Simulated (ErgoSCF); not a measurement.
# H3Sn− ([SnH3]-) at 5 levels

Wanted: a comparison of 5 runs (HF/STO-3G, HF/3-21G, PBE/STO-3G, B3LYP/3-21G, BLYP/3-21G) of H3Sn− ([SnH3]-). 

The calculation is run with ErgoSCF 3.8.

## (1) The structure to begin with

H3Sn−: 4 atoms, total charge -1, spin state singlet. SMILES: `[H][Sn-]([H])[H]`. The shape comes from GFN2-xTB, which is rough for such elements, and wasn't checked as a minimum.

Bond lengths: Sn1–H2 1.948 Å, Sn1–H3 1.948 Å, Sn1–H4 1.949 Å. Angles: H2–Sn1–H3 93.3°, H2–Sn1–H4 93.4°, H3–Sn1–H4 93.5°.

## (2) A single-point energy at HF/STO-3G (run 1)

Contents of job.ego:

```
set_nthreads(1)
scf.use_diagonalization = 1
scf.output_mulliken_pop = 1
scf.max_number_of_iterations = 120
charge = -1
basis = "STO-3G"
tmpdir = "."
molecule_inline Angstrom
Sn      -0.006380       0.005730       0.791670
H        1.637790      -0.033600      -0.251650
H       -0.786860       1.432510      -0.280410
H       -0.844540      -1.404640      -0.259610
EOF
run "HF"
```

The basis set STO-3G is read from a file made from the Basis Set Exchange's data (not shown).

Command:

```bash
$ ergo job.ego
```

Log:

```text
INMA ERGO version 3.8
[... 25 lines left out ...]
INSC nuclearEnergy, energy_2el, energy = 41.307032, 2369.480479, -5963.769453
[... 13 lines left out ...]
INSC nuclearEnergy, energy_2el, energy = 41.307032, 2344.644071, -5964.787584
[... 13 lines left out ...]
INSC nuclearEnergy, energy_2el, energy = 41.307032, 2344.695983, -5964.788507
[... 13 lines left out ...]
INSC nuclearEnergy, energy_2el, energy = 41.307032, 2344.698552, -5964.788507
[... 9 lines left out ...]
RESC CONVERGED after   9 iterations.
[... 2 lines left out ...]
INSC SCF: dipole_moment_x [atomic units] =       0.00594868
[... 1 line left out ...]
INSC SCF: dipole_moment_z [atomic units] =      -0.80529961
[... 5 lines left out ...]
INSC Sum of Mulliken atomic charges:      -1.0000000
```

Run time: 2.7 s. Hardware: 1 thread of Arm Neoverse V1, shared host; peak memory 0.26 GiB.

## (3) The energy at HF/3-21G (run 2)

Contents of job.ego:

```
# single point, H3Sn
set_nthreads("env")
molecule_inline
Sn  -0.01205645   0.01082813   1.49603948
H    3.09497455  -0.06349480  -0.47554958
H   -1.48694990   2.70705157  -0.52989810
H   -1.59594930  -2.65438490  -0.49059180
EOF
scf.output_mulliken_pop = 1
basis = "3-21G"
tmpdir = "."
spin_polarization = 0
scf.use_diagonalization = 1
charge = -1
scf.max_number_of_iterations = 120
run "HF"
```

The basis set 3-21G is read from a file made from the Basis Set Exchange's data (not shown).

Command:

```bash
$ ergo < job.ego
```

Log:

```text
INMA ERGO version 3.8
[... 25 lines left out ...]
INSC nuclearEnergy, energy_2el, energy = 41.307033, 2399.402225, -5994.504533
[... 13 lines left out ...]
INSC nuclearEnergy, energy_2el, energy = 41.307033, 2327.745015, -5997.955035
[... 13 lines left out ...]
INSC nuclearEnergy, energy_2el, energy = 41.307033, 2330.822360, -5997.973763
[... 13 lines left out ...]
INSC nuclearEnergy, energy_2el, energy = 41.307033, 2330.742453, -5997.973775
[... 13 lines left out ...]
INSC nuclearEnergy, energy_2el, energy = 41.307033, 2330.743969, -5997.973775
[... 9 lines left out ...]
RESC CONVERGED after  11 iterations.
[... 2 lines left out ...]
INSC SCF: dipole_moment_x [atomic units] =       0.00606568
[... 1 line left out ...]
INSC SCF: dipole_moment_z [atomic units] =      -0.76414752
[... 5 lines left out ...]
INSC Sum of Mulliken atomic charges:      -1.0000000
```

Run time: 3.9 s. Hardware: 1 thread of Arm Neoverse V1, shared host; peak memory 0.26 GiB.

Runs 3 to 4 aren't shown in full; the table further down has their settings and results.

## (4) A single-point energy at BLYP/3-21G (run 5)

Contents of run.inp:

```
# BLYP on H3Sn
set_nthreads("env")
molecule_inline
Sn  -0.01205645   0.01082813   1.49603948
H    3.09497455  -0.06349480  -0.47554958
H   -1.48694990   2.70705157  -0.52989810
H   -1.59594930  -2.65438490  -0.49059180
EOF
spin_polarization = 0
charge = -1
scf.output_mulliken_pop = 1
scf.max_number_of_iterations = 120
tmpdir = "."
XC.sparse_mode = 0
XC.angint = 41
XC.radint = 1e-11
basis = "3-21G"
scf.use_diagonalization = 1
run "BLYP"
```

The basis set 3-21G is read from a file made from the Basis Set Exchange's data (not shown).

Command:

```bash
$ ergo < run.inp
```

Log:

```text
INMA ERGO version 3.8
[... 39 lines left out ...]
INSC nuclearEnergy, energy_2el, energy = 41.307033, 2398.672309, -5996.760529
[... 25 lines left out ...]
INSC nuclearEnergy, energy_2el, energy = 41.307033, 2387.194015, -5998.283502
[... 26 lines left out ...]
INSC nuclearEnergy, energy_2el, energy = 41.307033, 2332.331811, -6000.585478
[... 23 lines left out ...]
INSC nuclearEnergy, energy_2el, energy = 41.307033, 2330.482335, -6000.594791
[... 23 lines left out ...]
INSC nuclearEnergy, energy_2el, energy = 41.307033, 2330.432312, -6000.594793
[... 11 lines left out ...]
RESC FINAL ENERGY:      -6000.59479346372
[... 3 lines left out ...]
INSC SCF: dipole_moment_z [atomic units] =      -0.94703768
[... 5 lines left out ...]
INSC Sum of Mulliken atomic charges:      -1.0000000
```

It took 4.2 s on 1 thread of Arm Neoverse V1, shared host; peak memory 0.26 GiB.

## (5) The series

```csv
run,level,task,SCF iteration cap,number of roots,energy (Eh),wall time
1,HF/STO-3G,energy,120,–,-5964.788507,2.7 s
2,HF/3-21G,energy,120,–,-5997.973775,3.9 s
3,PBE/STO-3G,excited,150,4,-5966.298257,5.7 s
4,B3LYP/3-21G,energy,120,–,-6000.624344,5.4 s
5,BLYP/3-21G,energy,120,–,-6000.594793,4.2 s
```

## (6) Summary of results

| quantity | value |
| --- | --- |
| run 5: total energy | -6000.59479 Eh |

**Reading.** Totals of different functionals can't be ranked against each other. All runs together took 22 s, the longest 5.7 s.
